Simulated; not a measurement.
A nudged elastic band was laid between two geometries of a periodic cell of 19 atoms, Nb$_{4}$In$_{4}$H$_{2}$Se$_{8}$S (surface NbInSe2(001), adsorbate H2S).

Method: DFT PBEsol, scalar-relativistic, plane waves, PAW. Settings: cutoff 420 eV, k mesh 2x2x1, fermi-dirac smearing 0.02 eV, no spin polarisation.

```yaml
movable_images: 3
climbing_image: yes
spring: 5.0 eV/Å²
optimiser: quadratic models (default)
start_path: IDPP
force_threshold: 0.05 eV/Å
iteration_limit: 80
end_points: relaxed
atoms_held: 2, 6, 10, 14
```

Initial state:

```xyz
19
Lattice="6.9196 0.0000 0.0000 -3.4598 5.9926 0.0000 0.0000 0.0000 19.3201" Properties=species:S:1:pos:R:3
Nb 0.027 0.091 5.360
In 1.730 0.999 1.000
Se 1.707 1.043 7.068
Se 1.707 1.043 3.676
Nb -1.742 3.029 5.380
In 0.000 3.995 1.000
Se -0.013 4.049 6.982
Se -0.021 4.040 3.740
Nb 3.385 0.080 5.358
In 5.190 0.999 1.000
Se 5.163 1.031 6.996
Se 5.168 1.041 3.735
Nb 1.695 2.972 5.363
In 3.460 3.995 1.000
Se 3.424 4.049 6.981
Se 3.437 4.039 3.750
S 1.551 3.258 10.320
H 1.506 2.094 9.618
H 2.491 3.750 9.466
```

Final state:

Only the atoms that move by more than 0.05 Å are listed.
```
Nb1 -0.075 0.080 5.358
Se3 1.704 1.031 6.996
Se4 1.708 1.041 3.735
Nb5 -1.764 2.972 5.363
Nb9 3.487 0.091 5.360
Se11 5.167 1.043 7.068
Se12 5.166 1.043 3.676
Nb13 1.717 3.029 5.380
S17 5.011 3.258 10.320
H18 4.966 2.094 9.618
H19 5.951 3.750 9.466
```

(1) Which bonds break or form, and what moves?

(2) What energy profile does the band end with?

(3) What is the geometry of the highest image?

Results:

(1) The atom that moves furthest is H18, by 3.46 Å.

(2) The run converged. The highest image is number 2 of 0 to 4, 0.027 eV above the ends, which have the same energy within 2 meV. By the program's own check the climbing image is of a kind that is not told: the force calls were inconclusive, a negative curvature could not be distinguished from the path's own, the only one lies far off the path, or fixed occupations may fill a level only in part (lowest curvatures found: -0.03 and 0.05 eV/Å²). Limits of this set-up: coarse k mesh, thin slab, slab without dipole correction, no dispersion correction for a molecule that may bind weakly.

| image | path coordinate (Å) | energy (eV) |
| --- | --- | --- |
| 0 | 0.00 | 0.000 |
| 1 | 2.63 | 0.001 |
| 2 | 5.26 | 0.027 |
| 3 | 6.60 | 0.017 |
| 4 | 7.94 | 0.000 |

(3) 
```xyz
19
Lattice="6.9196 0.0000 0.0000 -3.4598 5.9926 0.0000 0.0000 0.0000 19.3201" Properties=species:S:1:pos:R:3
Nb 0.004 0.037 5.362
In 1.730 0.999 1.000
Se 1.798 0.990 6.986
Se 1.796 1.001 3.745
Nb -1.658 2.935 5.358
In 0.000 3.995 1.000
Se 0.053 4.003 7.000
Se 0.062 4.000 3.737
Nb 3.586 0.026 5.360
In 5.190 0.999 1.000
Se 5.258 1.002 7.066
Se 5.254 1.002 3.674
Nb 1.790 3.005 5.379
In 3.460 3.995 1.000
Se 3.538 4.002 6.974
Se 3.525 3.999 3.742
S 3.733 2.465 10.326
H 3.794 1.443 9.433
H 4.977 2.876 9.982
```

Time of the run: 16 min on 4 threads of Arm Neoverse V2, with other jobs on the host, peak memory 3.7 GiB.
